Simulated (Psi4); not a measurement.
# TiH4O4 (SMILES O[Ti](O)(O)O): OMP2/def2-SVP (density fitting for correlation)

Aim: the energy change on altering one bond length of TiH4O4 at OMP2/def2-SVP (density fitting for correlation), from 2 runs. 

The results are computed with Psi4 1.11.

2 further runs of the same task are left out: 1 that didn't finish, 1 set aside as unsound or not needed.

### 1 The molecule

TiH4O4: 9 atoms, total charge 0, spin state singlet. As SMILES, `O[Ti](O)(O)O`. Geometry: relaxed at PBE0-D4/def2-TZVP. This is one conformer, not always the lowest.

Bond lengths: O1–Ti2 1.801 Å, Ti2–O3 1.801 Å, Ti2–O4 1.801 Å, Ti2–O5 1.801 Å, O1–H6 0.958 Å, O3–H7 0.958 Å, O4–H8 0.958 Å, O5–H9 0.958 Å. Angles: O1–Ti2–O3 108.5°, O1–Ti2–O4 109.9°, O1–Ti2–O5 110.0°, O3–Ti2–O4 110.0°, O3–Ti2–O5 109.9°, O4–Ti2–O5 108.5°, Ti2–O1–H6 129.5°, Ti2–O3–H7 129.5°, Ti2–O4–H8 129.5°, Ti2–O5–H9 129.6°.

### 2 The energy at OMP2/def2-SVP (density fitting for correlation)

File h4o4ti.xyz:

```xyz
9
H4O4Ti
O     -0.125250     1.268390    -1.272730
Ti     0.000070     0.000090    -0.000050
O      1.651710    -0.715310    -0.066120
O     -1.235630    -1.279200    -0.283830
O     -0.290490     0.726280     1.622320
H     -0.813470     1.413950    -1.922910
H      2.270980    -0.885970     0.644480
H     -1.123140    -2.176250    -0.600550
H     -0.334770     1.648010     1.879390
```

File job.py:

```python
import psi4

psi4.set_memory('2200 MB')
psi4.set_num_threads(1)
psi4.core.set_output_file('h4o4ti.out', False)

with open('h4o4ti.xyz') as f:
    atoms = ''.join(f.readlines()[2:])
geom = psi4.geometry('0 1\n' + atoms + 'symmetry c1')

psi4.set_options({
    'puream': True,
    'e_convergence': 1e-09,
    'd_convergence': 1e-08,
    'scf_type': 'pk',
    'num_frozen_docc': 9,
})

energy_value = psi4.energy("omp2/def2-SVP")
print(f'total energy {energy_value:.8f} hartree = {energy_value * 27.211386:.5f} eV')
for k, v in sorted(psi4.core.scalar_variables().items()):
    print(f'{k:45s} {v:18.10f}')
```

On the command line:

```bash
$ python job.py
```

h4o4ti.out:

```text
[...]
  Running in c1 symmetry.
[...]
  Nuclear repulsion =  327.335093136810826
[...]
  Multiplicity = 1
[...]
  Nalpha       = 29
  Nbeta        = 29
[...]
    Number of basis functions: 107
[...]
   @RHF iter   1: -1149.53241969643568   -1.97820e+00   1.00589e-02 ADIIS/DIIS
[...]
   @RHF iter  13: -1150.02325117728151   -9.09495e-13   7.06594e-09 DIIS
[...]
    Orbital Energies [Eh]
    ---------------------
    Doubly Occupied:
       1A   -183.526097     2A    -21.700713     3A    -20.543944
       4A    -20.543921     5A    -20.543910     6A    -20.543904
       7A    -18.074049     8A    -18.074027     9A    -18.074027
      10A     -3.050515    11A     -1.971093    12A     -1.970458
      13A     -1.970453    14A     -1.285738    15A     -1.271370
      16A     -1.270940    17A     -1.270931    18A     -0.674430
      19A     -0.673708    20A     -0.673689    21A     -0.670340
      22A     -0.545890    23A     -0.536770    24A     -0.526543
      25A     -0.517174    26A     -0.517167    27A     -0.486017
      28A     -0.485216    29A     -0.485202
[...]
  @RHF Final Energy: -1150.02325117728151
   => Energetics <=
    Nuclear Repulsion Energy =            327.3350931368108263
    One-Electron Energy =               -2229.7602121235750019
    Two-Electron Energy =                 752.4018678094824963
    Total Energy =                      -1150.0232511772815087
[...]
 Multipole Moments:
 ------------------------------------------------------------------------------------
     Multipole            Electronic (a.u.)      Nuclear  (a.u.)        Total (a.u.)
 ------------------------------------------------------------------------------------
 L = 1.  Multiply by 2.5417464519 to convert [e a0] to [Debye]
 Dipole X            :          0.0000332           -0.0006373           -0.0006040
 Dipole Y            :          0.0005854           -0.0005809            0.0000045
 Dipole Z            :          0.0001282            0.0005717            0.0006999
 Magnitude           :                                                    0.0009245
[...]
	Warning: cc_lambda option is changed to TRUE
	For this residual convergence, default PCG convergence is:     1.00e-07
[...]
	DF-MP2 Total Energy (a.u.)         : -1151.09691082706217
[...]
	DF-MP2 Total Energy (a.u.)         : -1151.12997258274572
[...]
	DF-OMP2 Total Energy (a.u.)        : -1151.12997258268297
[...]
```

Standard output:

```text
total energy -1151.12997258 hartree = -31323.84202 eV
CURRENT CORRELATION ENERGY                         -1.1067214054
CURRENT ENERGY                                  -1151.1299725827
CURRENT REFERENCE ENERGY                        -1150.0232511773
DD SOLVATION ENERGY                                 0.0000000000
HF KINETIC ENERGY                                1147.5981537458
HF POTENTIAL ENERGY                             -2297.6214049231
HF TOTAL ENERGY                                 -1150.0232511773
HF VIRIAL RATIO                                     2.0021131939
MP2 CORRELATION ENERGY                             -1.0736596498
MP2 DOUBLES ENERGY                                 -1.0736596498
MP2 SINGLES ENERGY                                  0.0000000000
MP2 TOTAL ENERGY                                -1151.0969108271
NUCLEAR REPULSION ENERGY                          327.3350931368
OMP2 CORRELATION ENERGY                            -1.1067214054
OMP2 REFERENCE CORRECTION ENERGY                    0.0325226900
OMP2 TOTAL ENERGY                               -1151.1299725827
ONE-ELECTRON ENERGY                             -2229.7602121236
PCM POLARIZATION ENERGY                             0.0000000000
PE ENERGY                                           0.0000000000
SCF ITERATION ENERGY                            -1150.0232511773
SCF ITERATIONS                                     13.0000000000
SCF TOTAL ENERGY                                -1150.0232511773
SCS(N)-MP2 CORRELATION ENERGY                    1150.0232511773
SCS(N)-MP2 TOTAL ENERGY                             0.0000000000
SCS(N)-OMP2 CORRELATION ENERGY                   1150.0232511773
SCS(N)-OMP2 TOTAL ENERGY                            0.0000000000
SCS-MP2 CORRELATION ENERGY                       1150.0232511773
SCS-MP2 TOTAL ENERGY                                0.0000000000
SCS-OMP2 CORRELATION ENERGY                      1150.0232511773
SCS-OMP2 TOTAL ENERGY                               0.0000000000
SOS-MP2 CORRELATION ENERGY                       1150.0232511773
SOS-MP2 TOTAL ENERGY                                0.0000000000
SOS-OMP2 CORRELATION ENERGY                      1150.0232511773
SOS-OMP2 TOTAL ENERGY                               0.0000000000
TWO-ELECTRON ENERGY                               752.4018678095
```

Wall time 1.7 min (1 thread of AMD EPYC 7R43 (Zen 3), shared host); peak memory 0.45 GiB.

### 3 The distorted shape

File run_ase.py:

```python
import numpy as np
from ase.calculators.psi4 import Psi4
from ase import Atoms

mol = Atoms(['O', 'Ti', 'O', 'O', 'O', 'H', 'H', 'H', 'H'], positions=[
    [-0.187912, 1.902563, -1.909093],
    [0.000070, 0.000090, -0.000050],
    [1.651710, -0.715310, -0.066120],
    [-1.235630, -1.279200, -0.283830],
    [-0.290490, 0.726280, 1.622320],
    [-0.876132, 2.048123, -2.559273],
    [2.270980, -0.885970, 0.644480],
    [-1.123140, -2.176250, -0.600550],
    [-0.334770, 1.648010, 1.879390],
])
calc = Psi4(atoms=mol, method='omp2', basis='def2-SVP', memory='2200MB', num_threads=1, charge=0, multiplicity=1, label='calc')
calc.psi4.set_options({'puream': True, 'e_convergence': 1e-09, 'd_convergence': 1e-08, 'scf_type': 'pk', 'num_frozen_docc': 9})
mol.calc = calc

print(f'energy: {mol.get_potential_energy():.6f} eV')
```

On the command line:

```bash
$ python run_ase.py
```

calc.dat:

```text
[...]
  Running in c1 symmetry.
[...]
  Nuclear repulsion =  300.392787300649843
[...]
  Multiplicity = 1
[...]
  Nalpha       = 29
  Nbeta        = 29
[...]
    Number of basis functions: 107
[...]
   @RHF iter   1: -1149.27817740663863   -2.07565e+00   1.06406e-02 DIIS/ADIIS
[...]
   @RHF iter  16: -1149.88488419472242   -2.38742e-11   9.77441e-09 DIIS
[...]
    Orbital Energies [Eh]
    ---------------------
    Doubly Occupied:
       1A   -183.628308     2A    -21.795505     3A    -20.600191
       4A    -20.595648     5A    -20.594480     6A    -20.432593
       7A    -18.169920     8A    -18.169836     9A    -18.169465
      10A     -3.128162    11A     -2.048218    12A     -2.047363
      13A     -2.034473    14A     -1.329820    15A     -1.320165
      16A     -1.316711    17A     -1.130034    18A     -0.725354
      19A     -0.720978    20A     -0.717790    21A     -0.588924
      22A     -0.576443    23A     -0.562327    24A     -0.554532
      25A     -0.539251    26A     -0.529475    27A     -0.506045
      28A     -0.366256    29A     -0.350498
[...]
  @RHF Final Energy: -1149.88488419472242
   => Energetics <=
    Nuclear Repulsion Energy =            300.3927873006498430
    One-Electron Energy =               -2174.0578082121492116
    Two-Electron Energy =                 723.7801367167771787
    Total Energy =                      -1149.8848841947221899
[...]
 Multipole Moments:
 ------------------------------------------------------------------------------------
     Multipole            Electronic (a.u.)      Nuclear  (a.u.)        Total (a.u.)
 ------------------------------------------------------------------------------------
 L = 1.  Multiply by 2.5417464519 to convert [e a0] to [Debye]
 Dipole X            :          0.3450278           -0.0593253            0.2857025
 Dipole Y            :         -1.9570972            0.5933731           -1.3637241
 Dipole Z            :          2.0591560           -0.5954334            1.4637226
 Magnitude           :                                                    2.0208546
[...]
	Warning: cc_lambda option is changed to TRUE
	For this residual convergence, default PCG convergence is:     1.00e-07
[...]
	DF-MP2 Total Energy (a.u.)         : -1150.97212474670641
[...]
	DF-MP2 Total Energy (a.u.)         : -1151.01698054397252
[...]
	DF-OMP2 Total Energy (a.u.)        : -1151.01698054346957
[...]
```

Standard output:

```text
energy: -31320.767378 eV
```

Run time: 2.1 min. Hardware: 1 thread of AMD EPYC 7R43 (Zen 3), shared host; peak memory 0.49 GiB.

### 4 Results

Level: OMP2/def2-SVP (density fitting for correlation), 9 core orbitals frozen.

| quantity | value |
| --- | --- |
| first shape: total energy | -1151.12997 Eh |
| first shape: HOMO energy (Hartree–Fock orbitals) | -13.20 eV |
| first shape: LUMO energy (Hartree–Fock orbitals) | 1.65 eV |
| first shape: HOMO–LUMO gap (Hartree–Fock orbitals) | 14.85 eV |
| first shape: correlation energy (9 core orbitals frozen) | -1106.7 mEh |
| distorted shape: total energy | -1151.01698 Eh |
| distorted shape: HOMO energy (Hartree–Fock orbitals) | -9.54 eV |
| distorted shape: LUMO energy (Hartree–Fock orbitals) | 0.67 eV |
| distorted shape: HOMO–LUMO gap (Hartree–Fock orbitals) | 10.21 eV |
| distorted shape: correlation energy (9 core orbitals frozen) | -1132.1 mEh |
| energy change with the O1–Ti2 bond stretched from 1.801 to 2.702 Å | 3.075 eV |

In words: With the O1–Ti2 bond stretched from 1.801 to 2.702 Å the energy rises by 3.07 eV (71 kcal/mol). The first shape isn't relaxed at this level, so the change isn't measured from a minimum. A restricted reference can't describe the breaking bond well at this length.
